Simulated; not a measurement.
# Al6O7: the cost of one run

Method: DFT PBE+D3(BJ), scalar-relativistic, plane waves, PAW.

1 further run of the same task is left out (set aside as unsound or not needed).

### Step 1. The structure to begin with

The structure is trigonal, space group P3 (No. 143). Conventional cell: a = 4.780 Å, b = 4.780 Å, c = 23.835 Å, α = 90.00°, β = 90.00°, γ = 120.00°. Al (site symmetry 3) is surrounded by 3 O at 1.98 Å. Al (site symmetry 3) is surrounded by 3 O at 1.86 Å. Around O (site symmetry 1) lie 4 Al at 1.86 to 2.00 Å. Around Al (site symmetry 3) lie 6 O at 1.86 to 1.99 Å. Around Al (site symmetry 3) lie 7 O at 1.84 to 2.00 Å. O (site symmetry 1) is surrounded by 4 Al at 1.84 to 2.05 Å. Al (site symmetry 3) is surrounded by 3 O at 1.88 Å. Around Al (site symmetry 3) lie 3 O at 2.05 Å. Only part of the 9 independent sites is listed.

Coordinates:

```cif
data_structure
_symmetry_space_group_name_H-M 'P 1'
_symmetry_Int_Tables_number 1
_cell_length_a 4.7798
_cell_length_b 4.7798
_cell_length_c 23.8354
_cell_angle_alpha 90.000
_cell_angle_beta 90.000
_cell_angle_gamma 120.000
_cell_volume 471.59
loop_
_atom_site_label
_atom_site_type_symbol
_atom_site_fract_x
_atom_site_fract_y
_atom_site_fract_z
_atom_site_occupancy
Al1 Al 0.33333 0.66667 0.35661 1
Al2 Al 0.00000 0.00000 0.37715 1
O1 O 0.33333 0.36025 0.41246 1
O2 O 0.63975 0.97308 0.41246 1
O3 O 0.02692 0.66667 0.41246 1
Al3 Al 0.66667 0.33333 0.44778 1
Al4 Al 0.33333 0.66667 0.46930 1
O4 O 0.66380 0.64008 0.50394 1
O5 O 0.35992 0.02372 0.50394 1
O6 O 0.97628 0.33620 0.50394 1
Al5 Al 0.00000 0.00000 0.54043 1
Al6 Al 0.66667 0.33333 0.56405 1
O7 O 0.33333 0.66667 0.54810 1
```

### Step 2. O put at a hollow Al-Al site

input.yaml

```yaml
crystal:
  lattice:
    - [4.7797809368, 0.0, 0.0]
    - [-2.3898904684, 4.1394117158, 0.0]
    - [0.0, 0.0, 23.8353718586]
  atoms:
    - { symbol: Al, position: [0.3333333333, 0.6666666667, 0.3566128547] }
    - { symbol: Al, position: [0.0, 0.0, 0.3771507848] }
    - { symbol: O, position: [0.3333333333, 0.360254655, 0.4124636832] }
    - { symbol: O, position: [0.639745345, 0.9730786783, 0.4124636832] }
    - { symbol: O, position: [0.0269213217, 0.6666666667, 0.4124636832] }
    - { symbol: Al, position: [0.6666666667, 0.3333333333, 0.4477765814] }
    - { symbol: Al, position: [0.3333333333, 0.6666666667, 0.4692993391] }
    - { symbol: O, position: [0.6638043812, 0.6400842675, 0.5039370226] }
    - { symbol: O, position: [0.3599157325, 0.0237201137, 0.5039370226] }
    - { symbol: O, position: [0.9762798863, 0.3361956188, 0.5039370226] }
    - { symbol: Al, position: [0.0, 0.0, 0.540430525] }
    - { symbol: Al, position: [0.6666666667, 0.3333333333, 0.5640471227] }
    - { symbol: O, position: [0.3333333333, 0.6666666667, 0.5481044304], spin: 2.0 }
basis:
  ecutwfc: 420
kpoints:
  mp_grid: { grid: [6, 6, 1] }
hamiltonian:
  xc: pbe
  dispersion: d3bj
scf:
  occupations: { method: gaussian, width: 0.05 }
output:
  forces: true
  eigenvalues: true
  populations: true
  write_density: true
  write_potential: true
  elf: true
  volumetric_format: npy
magnetization:
  spin_polarized: true
relax:
  adjacent_minimum: "off"
  f_tol: 0.03
  max_steps: 70
  constraints: [{ sites: [0, 1, 2, 3, 4, 5] }]
efield:
  axis: 3
  dipole_correction: true
```

The run is started by

```
$ dft run input.yaml --threads 2 --pin off --max-ram 5120MiB --backend cpu --events-out ev --progress --plain --runs-dir out
```

**Question.** How long does this run take on 2 threads of Intel Xeon at 2.70GHz, shared host, and how much memory does it need?

About 10 min, with a peak of 1.1 GiB.
